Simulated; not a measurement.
# CH8FNO2Si2: molecular dynamics

The plan is to follow the molecule's vibrations and see whether its bonds hold. The start is relaxed first. Runs: 242 steps of 0.5 fs at constant energy (fourth-order Milne integrator), with velocities drawn for 300 K; 250 steps of 0.5 fs under a Langevin thermostat, set from 1000 K to 2000 K by a schedule. SMILES of the start: CO[Si@](N)(F)O[SiH3].

Method: RKS PBE-D4/STO-3G.

### 1 The structure to begin with

Bond lengths: Si1–O2 1.680 Å, O2–C3 1.420 Å, C3–H4 1.110 Å, C3–H5 1.110 Å, C3–H6 1.110 Å, Si1–N7 1.820 Å, N7–H8 1.060 Å, N7–H9 1.060 Å, Si1–F10 1.589 Å, Si1–O11 1.679 Å, O11–Si12 1.680 Å, Si12–H13 1.460 Å, Si12–H14 1.460 Å, Si12–H15 1.460 Å. Angles (14 of 23 angles, heavy atoms first): Si1–O2–C3 125.0°, O2–Si1–N7 109.5°, O2–Si1–F10 109.5°, O2–Si1–O11 109.5°, N7–Si1–F10 109.5°, N7–Si1–O11 109.5°, F10–Si1–O11 109.5°, Si1–O11–Si12 125.0°, O2–C3–H4 109.5°, O2–C3–H5 109.5°, O2–C3–H6 109.5°, Si1–N7–H8 120.0°, Si1–N7–H9 120.0°, O11–Si12–H13 109.5°.

Coordinates:

```xyz
15

Si    0.0000    0.0000    0.0000
O     0.0000    0.0000    1.6800
C    -1.1112   -0.3437    2.4945
H    -1.8140   -0.9775    1.9143
H    -0.7584   -0.9037    3.3856
H    -1.6313    0.5809    2.8212
N     1.7163    0.0000   -0.6061
H     2.2145   -0.9180   -0.7868
H     2.2175    0.9180   -0.7783
F    -0.7489    1.2974   -0.5295
O    -0.7913   -1.3709   -0.5594
Si   -1.6730   -2.4329    0.3983
H    -1.2634   -2.2870    1.7920
H    -3.0964   -2.1323    0.2761
H    -1.4264   -3.8036   -0.0398
```

### 2 Relaxing the start

File input.yaml:

```yaml
crystal:
  periodic: [false, false, false]
  atoms:
    - { symbol: Si, position_ang: [0.0, 0.0, 0.0] }
    - { symbol: O, position_ang: [0.0, 0.0, 1.68] }
    - { symbol: C, position_ang: [-1.1112, -0.3437, 2.4945] }
    - { symbol: H, position_ang: [-1.814, -0.9775, 1.9143] }
    - { symbol: H, position_ang: [-0.7584, -0.9037, 3.3856] }
    - { symbol: H, position_ang: [-1.6313, 0.5809, 2.8212] }
    - { symbol: "N", position_ang: [1.7163, 0.0, -0.6061] }
    - { symbol: H, position_ang: [2.2145, -0.918, -0.7868] }
    - { symbol: H, position_ang: [2.2175, 0.918, -0.7783] }
    - { symbol: F, position_ang: [-0.7489, 1.2974, -0.5295] }
    - { symbol: O, position_ang: [-0.7913, -1.3709, -0.5594] }
    - { symbol: Si, position_ang: [-1.673, -2.4329, 0.3983] }
    - { symbol: H, position_ang: [-1.2634, -2.287, 1.792] }
    - { symbol: H, position_ang: [-3.0964, -2.1323, 0.2761] }
    - { symbol: H, position_ang: [-1.4264, -3.8036, -0.0398] }
basis:
  gaussian: { orbitals: STO-3G }
hamiltonian:
  xc: pbe
  dispersion: d4
relax:
  f_tol: 0.02
  max_steps: 40
```

Run with:

```
$ dft run input.yaml --threads 1 --pin off --max-ram 2048MiB --backend cpu --events-out ev --progress --plain --runs-dir out
```

The program printed, cut to the lines that bear on the results:

```text
Warning: RAYON_NUM_THREADS=1 ignored (pool sized by the plan → 1); use --threads N
[...]
Functional definition: PBE
[...]
730 factors; integrals over basis functions are off by at most 1.2e-5 eV
[...]
mean field -24893.26731491 eV, -914.8107005603 hartree, gradient 2.1e-5 eV, S^2 0.000000; 0 other end points of the search recorded, 0 dependent functions left out
[...]
reference -24893.26734283 eV, -914.8107015863 hartree; 37, 37 occupied and 14, 14 virtual orbitals, 730 factors
relax step   1: F+E_penalty+E_count = -24893.65951764 eV  Δ(F+E_penalty+E_count) = +0.000e0 eV  max|allowed force component| = 2.615e0 eV/Å  Δτ_max = 0.0000 Å  (25 SCF iters, accepted)
[...]
relax step   6: F+E_penalty+E_count = -24895.25182488 eV  Δ(F+E_penalty+E_count) = -6.236e-2 eV  max|allowed force component| = 1.655e-1 eV/Å  Δτ_max = 0.1271 Å  (26 SCF iters, accepted)
[...]
relax step  11: F+E_penalty+E_count = -24895.39206500 eV  Δ(F+E_penalty+E_count) = -1.988e-2 eV  max|allowed force component| = 5.609e-1 eV/Å  Δτ_max = 0.1950 Å  (26 SCF iters, accepted)
[...]
relax step  16: F+E_penalty+E_count = -24895.43637423 eV  Δ(F+E_penalty+E_count) = +7.146e-4 eV  max|allowed force component| = 3.552e-1 eV/Å  Δτ_max = 0.1397 Å  (27 SCF iters, rejected (line search))
[...]
relax step  20: F+E_penalty+E_count = -24895.45342685 eV  Δ(F+E_penalty+E_count) = -4.710e-3 eV  max|allowed force component| = 6.808e-2 eV/Å  Δτ_max = 0.0855 Å  (27 SCF iters, accepted)
relax step  21: F+E_penalty+E_count = -24895.45139980 eV  Δ(F+E_penalty+E_count) = +2.027e-3 eV  max|allowed force component| = 3.594e-1 eV/Å  Δτ_max = 0.1955 Å  (26 SCF iters, rejected (line search))
```

### 3 The log goes on: start relaxed

Output, continued:

```text
relax step  22: F+E_penalty+E_count = -24895.45323742 eV  Δ(F+E_penalty+E_count) = +1.894e-4 eV  max|allowed force component| = 1.165e-1 eV/Å  Δτ_max = 0.0977 Å  (28 SCF iters, rejected (line search))
relax step  23: F+E_penalty+E_count = -24895.45605030 eV  Δ(F+E_penalty+E_count) = -2.623e-3 eV  max|allowed force component| = 3.376e-2 eV/Å  Δτ_max = 0.0476 Å  (27 SCF iters, accepted)
relax step  24: F+E_penalty+E_count = -24895.45849786 eV  Δ(F+E_penalty+E_count) = -2.448e-3 eV  max|allowed force component| = 1.052e-1 eV/Å  Δτ_max = 0.0975 Å  (27 SCF iters, accepted)
relax step  25: F+E_penalty+E_count = -24895.45987780 eV  Δ(F+E_penalty+E_count) = -1.380e-3 eV  max|allowed force component| = 1.453e-1 eV/Å  Δτ_max = 0.0837 Å  (27 SCF iters, accepted)
relax step  26: F+E_penalty+E_count = -24895.46172259 eV  Δ(F+E_penalty+E_count) = -1.845e-3 eV  max|allowed force component| = 9.732e-2 eV/Å  Δτ_max = 0.0403 Å  (27 SCF iters, accepted)
relax step  27: F+E_penalty+E_count = -24895.46362454 eV  Δ(F+E_penalty+E_count) = -1.902e-3 eV  max|allowed force component| = 5.549e-2 eV/Å  Δτ_max = 0.0699 Å  (26 SCF iters, accepted)
relax step  28: F+E_penalty+E_count = -24895.46413176 eV  Δ(F+E_penalty+E_count) = -5.072e-4 eV  max|allowed force component| = 1.349e-1 eV/Å  Δτ_max = 0.1060 Å  (25 SCF iters, accepted)
[...]
these checks for a lower state are left out or cut short: starts, cluster_reference, orbital_swaps, neighbouring_geometries, increment
734 factors; integrals over basis functions are off by at most 4.6e-5 eV
mean field -24895.09249536 eV, -914.8777747049 hartree, gradient 1.6e-5 eV, S^2 0.000000; 0 other end points of the search recorded, 0 dependent functions left out
the calculation of the forces begins
reference -24895.09252340 eV, -914.8777757350 hartree; 37, 37 occupied and 14, 14 virtual orbitals, 734 factors
relax step  29: F+E_penalty+E_count = -24895.46517779 eV  Δ(F+E_penalty+E_count) = -1.046e-3 eV  max|allowed force component| = 8.103e-2 eV/Å  Δτ_max = 0.0062 Å  (22 SCF iters, accepted)
these checks for a lower state are left out or cut short: starts, cluster_reference, orbital_swaps, neighbouring_geometries, increment
734 factors; integrals over basis functions are off by at most 4.7e-5 eV
mean field -24895.09270173 eV, -914.8777822887 hartree, gradient 1.5e-5 eV, S^2 0.000000; 0 other end points of the search recorded, 0 dependent functions left out
the calculation of the forces begins
reference -24895.09272972 eV, -914.8777833173 hartree; 37, 37 occupied and 14, 14 virtual orbitals, 734 factors
relax step  30: F+E_penalty+E_count = -24895.46550325 eV  Δ(F+E_penalty+E_count) = -3.255e-4 eV  max|allowed force component| = 5.372e-2 eV/Å  Δτ_max = 0.0314 Å  (27 SCF iters, accepted)
these checks for a lower state are left out or cut short: starts, cluster_reference, orbital_swaps, neighbouring_geometries, increment
734 factors; integrals over basis functions are off by at most 4.7e-5 eV
mean field evaluation 224: about -24895.0933 eV, gradient 1.5e-5 eV
mean field -24895.09334462 eV, -914.8778059143 hartree, gradient 1.5e-5 eV, S^2 0.000000; 0 other end points of the search recorded, 0 dependent functions left out
the calculation of the forces begins
reference -24895.09337259 eV, -914.8778069424 hartree; 37, 37 occupied and 14, 14 virtual orbitals, 734 factors
relax step  31: F+E_penalty+E_count = -24895.46595298 eV  Δ(F+E_penalty+E_count) = -4.497e-4 eV  max|allowed force component| = 1.206e-2 eV/Å  Δτ_max = 0.0268 Å  (27 SCF iters, accepted)
these checks for a lower state are left out or cut short: starts, cluster_reference, orbital_swaps, neighbouring_geometries, increment
734 factors; integrals over basis functions are off by at most 4.7e-5 eV
mean field -24895.09363461 eV, -914.8778165714 hartree, gradient 1.5e-5 eV, S^2 0.000000; 0 other end points of the search recorded, 0 dependent functions left out
the calculation of the forces begins
reference -24895.09366257 eV, -914.8778175989 hartree; 37, 37 occupied and 14, 14 virtual orbitals, 734 factors
relax step  32: F+E_penalty+E_count = -24895.46611749 eV  Δ(F+E_penalty+E_count) = -1.645e-4 eV  max|allowed force component| = 1.564e-2 eV/Å  Δτ_max = 0.0345 Å  (27 SCF iters, accepted)
these checks for a lower state are left out or cut short: starts, cluster_reference, orbital_swaps, neighbouring_geometries, increment
734 factors; integrals over basis functions are off by at most 4.7e-5 eV
mean field -24895.09380253 eV, -914.8778227423 hartree, gradient 1.5e-5 eV, S^2 0.000000; 0 other end points of the search recorded, 0 dependent functions left out
the calculation of the forces begins
reference -24895.09383048 eV, -914.8778237693 hartree; 37, 37 occupied and 14, 14 virtual orbitals, 734 factors
relax step  33: F+E_penalty+E_count = -24895.46618609 eV  Δ(F+E_penalty+E_count) = -6.860e-5 eV  max|allowed force component| = 1.212e-2 eV/Å  Δτ_max = 0.0223 Å  (27 SCF iters, accepted)
these checks for a lower state are left out or cut short: starts, cluster_reference, orbital_swaps, neighbouring_geometries, increment
735 factors; integrals over basis functions are off by at most 3.0e-5 eV
mean field -24895.09390054 eV, -914.8778263441 hartree, gradient 1.5e-5 eV, S^2 0.000000; 0 other end points of the search recorded, 0 dependent functions left out
the calculation of the forces begins
reference -24895.09392847 eV, -914.8778273705 hartree; 37, 37 occupied and 14, 14 virtual orbitals, 735 factors
relax step  34: F+E_penalty+E_count = -24895.46626985 eV  Δ(F+E_penalty+E_count) = -8.375e-5 eV  max|allowed force component| = 6.128e-3 eV/Å  Δτ_max = 0.0201 Å  (27 SCF iters, accepted)
735 factors; integrals over basis functions are off by at most 3.0e-5 eV
mean field evaluation 256: about -24895.0939 eV, gradient 8.5e-2 eV
mean field -24895.09390054 eV, -914.8778263441 hartree, gradient 1.5e-5 eV, S^2 0.000000; 1 other end points of the search recorded, 0 dependent functions left out
the calculation of the forces begins
reference -24895.09392847 eV, -914.8778273705 hartree; 37, 37 occupied and 14, 14 virtual orbitals, 735 factors
Total energy: -24895.46629778 eV, -914.8915116901 hartree
Atom 0 at     0.020674    -0.263038     0.156266 Å, force    -0.002382     0.003756    -0.005851 eV/Å
Atom 1 at     0.298120    -0.104611     1.863398 Å, force    -0.005077    -0.000519     0.001173 eV/Å
Atom 2 at    -0.966317     0.052189     2.598622 Å, force     0.004514    -0.000759    -0.003335 eV/Å
Atom 3 at    -1.469763    -0.926199     2.814476 Å, force     0.000252     0.004370    -0.000674 eV/Å
Atom 4 at    -0.730662     0.524979     3.579869 Å, force    -0.001890    -0.002204    -0.000840 eV/Å
Atom 5 at    -1.711147     0.703442     2.073874 Å, force     0.002260    -0.001611     0.003567 eV/Å
Atom 6 at     1.507394     0.296908    -0.634192 Å, force    -0.001500     0.001300     0.000127 eV/Å
Atom 7 at     1.941014    -0.516590    -1.156436 Å, force    -0.000174    -0.000535     0.000275 eV/Å
Atom 8 at     2.224103     0.526449     0.111384 Å, force    -0.000111    -0.000234     0.000436 eV/Å
Atom 9 at    -1.265171     0.688422    -0.227690 Å, force     0.004045    -0.004347     0.002177 eV/Å
Atom 10 at    -0.248461    -1.826607    -0.467081 Å, force    -0.004408    -0.001199     0.006128 eV/Å
Atom 11 at    -1.639077    -2.674939     0.077525 Å, force     0.000239    -0.001051     0.002693 eV/Å
Atom 12 at    -1.481639    -3.155417     1.451097 Å, force    -0.000357     0.003612    -0.004478 eV/Å
Atom 13 at    -2.862977    -1.873939     0.026378 Å, force     0.005692    -0.003722    -0.002098 eV/Å
Atom 14 at    -1.782089    -3.824348    -0.805389 Å, force    -0.001103     0.003143     0.000700 eV/Å
Dipole moment:    -0.055638    -0.213764     0.167344 e Å
```

It took 3.1 min on 1 thread of Arm Neoverse V1, shared host; peak memory 0.19 GiB.

Step by step, one in 2:

| step | energy from step 1 (eV) | largest force component (eV/Å) |
| --- | --- | --- |
| 1 | 0.0000 | 2.6148 |
| 3 | -1.3376 | 0.7023 |
| 5 | -1.5299 | 0.4375 |
| 7 | -1.6213 | 0.1883 |
| 9 | -1.6855 | 0.5132 |
| 11 | -1.7325 | 0.5609 |
| 13 | -1.7566 | 0.5478 |
| 15 | -1.7776 | 0.1519 |
| 17 | -1.7838 | 0.0955 |
| 19 | -1.7892 | 0.1925 |
| 21x | -1.7919 | 0.3594 |
| 23 | -1.7965 | 0.0338 |
| 25 | -1.8004 | 0.1453 |
| 27 | -1.8041 | 0.0555 |
| 29 | -1.8057 | 0.0810 |
| 31 | -1.8064 | 0.0121 |
| 33 | -1.8067 | 0.0121 |
| 34 | -1.8068 | 0.0061 |

Step 1 is the start. 3 steps were tried and not accepted (16, 21, 22; marked x where the table lists them).

After: Bond lengths: Si1–O2 1.737 Å, O2–C3 1.471 Å, C3–H4 1.121 Å, C3–H5 1.114 Å, C3–H6 1.120 Å, Si1–N7 1.774 Å, N7–H8 1.060 Å, N7–H9 1.059 Å, Si1–F10 1.645 Å, Si1–O11 1.705 Å, O11–Si12 1.718 Å, Si12–H13 1.464 Å, Si12–H14 1.464 Å, Si12–H15 1.456 Å. Angles (14 of 23 angles, heavy atoms first): Si1–O2–C3 111.3°, O2–Si1–N7 106.0°, O2–Si1–F10 107.5°, O2–Si1–O11 117.9°, N7–Si1–F10 111.6°, N7–Si1–O11 105.0°, F10–Si1–O11 108.8°, Si1–O11–Si12 117.7°, O2–C3–H4 112.9°, O2–C3–H5 107.7°, O2–C3–H6 113.5°, Si1–N7–H8 108.7°, Si1–N7–H9 108.8°, O11–Si12–H13 111.9°.

### 4 Run 1

242 steps of 0.5 fs at constant energy (fourth-order milne integrator), with velocities drawn for 300 K, from the relaxed start.

File input.yaml:

```yaml
crystal:
  periodic: [false, false, false]
  atoms:
    - { symbol: Si, position_ang: [0.020674, -0.263038, 0.156266] }
    - { symbol: O, position_ang: [0.29812, -0.104611, 1.863398] }
    - { symbol: C, position_ang: [-0.966317, 0.052189, 2.598622] }
    - { symbol: H, position_ang: [-1.469763, -0.926199, 2.814476] }
    - { symbol: H, position_ang: [-0.730662, 0.524979, 3.579869] }
    - { symbol: H, position_ang: [-1.711147, 0.703442, 2.073874] }
    - { symbol: "N", position_ang: [1.507394, 0.296908, -0.634192] }
    - { symbol: H, position_ang: [1.941014, -0.51659, -1.156436] }
    - { symbol: H, position_ang: [2.224103, 0.526449, 0.111384] }
    - { symbol: F, position_ang: [-1.265171, 0.688422, -0.22769] }
    - { symbol: O, position_ang: [-0.248461, -1.826607, -0.467081] }
    - { symbol: Si, position_ang: [-1.639077, -2.674939, 0.077525] }
    - { symbol: H, position_ang: [-1.481639, -3.155417, 1.451097] }
    - { symbol: H, position_ang: [-2.862977, -1.873939, 0.026378] }
    - { symbol: H, position_ang: [-1.782089, -3.824348, -0.805389] }
basis:
  gaussian: { orbitals: STO-3G }
hamiltonian:
  xc: pbe
  dispersion: d4
md:
  timestep: 0.5
  n_steps: 242
  ensemble: nve_milne
  temperature: 300.0
  initial_velocities: maxwell_boltzmann
  seed: 681661
```

Run with:

```
$ dft run input.yaml --threads 1 --pin off --max-ram 2048MiB --backend cpu --events-out ev --progress --plain --runs-dir out
```

The program printed, cut to the lines that bear on the results:

```text
Warning: RAYON_NUM_THREADS=1 ignored (pool sized by the plan → 1); use --threads N
[...]
[... 1 set-up line as earlier in the session ...]
[...]
732 factors; integrals over basis functions are off by at most 1.2e-5 eV
[...]
mean field -24895.09384291 eV, -914.8778242264 hartree, gradient 2.8e-5 eV, S^2 0.000000; 0 other end points of the search recorded, 0 dependent functions left out
[...]
reference -24895.09387098 eV, -914.8778252578 hartree; 37, 37 occupied and 14, 14 virtual orbitals, 732 factors
md step     0: t =     0.00 fs  T =   300.0 K  F+E_penalty+E_count = -24895.46621221 eV  E_kin = 0.504114 eV  conserved = -24894.96209822 eV  (25 SCF iters)
[...]
md step    18: t =     9.00 fs  T =   153.0 K  F+E_penalty+E_count = -24895.21921862 eV  E_kin = 0.257055 eV  conserved = -24894.96216353 eV  (26 SCF iters)
[...]
md step    36: t =    18.00 fs  T =   148.9 K  F+E_penalty+E_count = -24895.21237021 eV  E_kin = 0.250255 eV  conserved = -24894.96211512 eV  (22 SCF iters, 3 dispersion substeps)
[...]
md step    54: t =    27.00 fs  T =   122.1 K  F+E_penalty+E_count = -24895.16721905 eV  E_kin = 0.205149 eV  conserved = -24894.96206981 eV  (30 SCF iters, 3 dispersion substeps)
[...]
md step    71: t =    35.50 fs  T =   114.0 K  F+E_penalty+E_count = -24895.15373645 eV  E_kin = 0.191642 eV  conserved = -24894.96209482 eV  (23 SCF iters)
md step    72: t =    36.00 fs  T =   110.9 K  F+E_penalty+E_count = -24895.14832969 eV  E_kin = 0.186271 eV  conserved = -24894.96205904 eV  (30 SCF iters)
```

### 5 The log goes on: dynamics from the start

Output, continued, cut to the lines that bear on the results:

```text
md step    73: t =    36.50 fs  T =   104.8 K  F+E_penalty+E_count = -24895.13825472 eV  E_kin = 0.176108 eV  conserved = -24894.96214632 eV  (29 SCF iters)
[...]
md step    97: t =    48.50 fs  T =   136.8 K  F+E_penalty+E_count = -24895.19197014 eV  E_kin = 0.229840 eV  conserved = -24894.96212991 eV  (22 SCF iters)
[...]
md step   121: t =    60.50 fs  T =   216.1 K  F+E_penalty+E_count = -24895.32517186 eV  E_kin = 0.363101 eV  conserved = -24894.96207036 eV  (28 SCF iters)
[...]
md step   145: t =    72.50 fs  T =   164.8 K  F+E_penalty+E_count = -24895.23901424 eV  E_kin = 0.276932 eV  conserved = -24894.96208266 eV  (22 SCF iters, 3 dispersion substeps)
[...]
md step   169: t =    84.50 fs  T =   107.4 K  F+E_penalty+E_count = -24895.14263496 eV  E_kin = 0.180538 eV  conserved = -24894.96209669 eV  (22 SCF iters)
md step   170: t =    85.00 fs  T =   102.8 K  F+E_penalty+E_count = -24895.13483967 eV  E_kin = 0.172725 eV  conserved = -24894.96211472 eV  (22 SCF iters)
```

### 6 The log goes on: dynamics from the start

The log, continued, cut to the lines that bear on the results:

```text
md step   171: t =    85.50 fs  T =   105.0 K  F+E_penalty+E_count = -24895.13852414 eV  E_kin = 0.176385 eV  conserved = -24894.96213903 eV  (23 SCF iters)
[...]
md step   189: t =    94.50 fs  T =   148.1 K  F+E_penalty+E_count = -24895.21095975 eV  E_kin = 0.248851 eV  conserved = -24894.96210843 eV  (27 SCF iters)
[...]
md step   207: t =   103.50 fs  T =   144.2 K  F+E_penalty+E_count = -24895.20442951 eV  E_kin = 0.242330 eV  conserved = -24894.96209940 eV  (22 SCF iters, 3 dispersion substeps)
[...]
md step   225: t =   112.50 fs  T =   165.7 K  F+E_penalty+E_count = -24895.24050372 eV  E_kin = 0.278445 eV  conserved = -24894.96205878 eV  (29 SCF iters, 3 dispersion substeps)
[...]
md step   241: t =   120.50 fs  T =   184.9 K  F+E_penalty+E_count = -24895.27284138 eV  E_kin = 0.310712 eV  conserved = -24894.96212888 eV  (28 SCF iters, 3 dispersion substeps)
[...]
Atom 5 at    -1.775766     0.482491     2.200943 Å, force     0.065684     0.491808     0.364108 eV/Å
Atom 6 at     1.556666     0.353678    -0.609811 Å, force    -0.125434    -1.008845    -0.695329 eV/Å
Atom 7 at     2.089373    -0.481610    -1.050587 Å, force    -0.578565     0.658985     0.381063 eV/Å
Atom 8 at     2.218853     0.668993     0.149249 Å, force     0.011359     0.015412     0.349328 eV/Å
Atom 9 at    -1.246662     0.693971    -0.327033 Å, force     0.003798     0.011372     0.019843 eV/Å
Atom 10 at    -0.272423    -1.836509    -0.373311 Å, force     0.046852    -0.305591    -0.046580 eV/Å
Atom 11 at    -1.696040    -2.704102     0.089735 Å, force     0.224685     0.069422     0.210692 eV/Å
Atom 12 at    -1.603471    -3.332239     1.419270 Å, force     0.111184     0.318005    -0.098837 eV/Å
Atom 13 at    -2.853286    -1.820075     0.074713 Å, force    -0.208970     0.004869     0.041023 eV/Å
Atom 14 at    -1.942505    -3.839967    -0.803607 Å, force     0.243815     0.355116    -0.174790 eV/Å
Dipole moment:    -0.051357    -0.243200     0.178631 e Å
```

It took 18 min on 1 thread of Arm Neoverse V1, shared host; peak memory 0.11 GiB.

### 7 What the atoms did

The trajectory, every 13 steps (energies from step 0):

```
time (fs)  T (K)  potential energy change (meV/atom)  total energy change (meV/atom)
      0.0    300                                 0.0                            0.00
      6.5    118                                20.4                            0.00
     13.0    136                                18.3                            0.00
     19.5    174                                14.1                            0.00
     26.0    116                                20.6                            0.00
     32.5    165                                15.1                            0.00
     39.0    113                                21.0                            0.00
     45.5    171                                14.4                            0.00
     52.0    143                                17.6                            0.00
     58.5    139                                18.0                            0.00
     65.0    164                                15.2                            0.00
     71.5    160                                15.7                            0.00
     78.0    154                                16.3                            0.00
     84.5    107                                21.6                            0.00
     91.0    197                                11.6                            0.00
     97.5    106                                21.7                            0.00
    104.0    139                                18.1                            0.00
    110.5    146                                17.2                            0.00
    117.0    128                                19.3                            0.00
    121.0    194                                11.8                            0.00
```

time (fs), T (K) and a bar:
```
      0.0        300 ##############################
      5.5        159 #########
     10.5        178 ############
     16.0        152 ########
     21.0        167 ##########
     26.5        119 ###
     31.5        195 ##############
     37.0         98 
     42.0        176 ############
     47.5        140 ######
     52.5        127 ####
     58.0        121 ###
     63.0        192 ##############
     68.5        101 #
     73.5        166 ##########
     79.0        150 ########
     84.0        119 ###
     89.5        128 #####
     94.5        148 #######
    100.0        108 ##
    105.0        139 ######
    110.5        146 #######
    115.5        138 ######
    121.0        194 ##############
```

Maxima of the velocity power spectrum (cm⁻¹, relative height; resolution about 550 cm⁻¹): 1030 (100), 1650 (75), 3310 (46).

(Continued in part 2 of 2.)
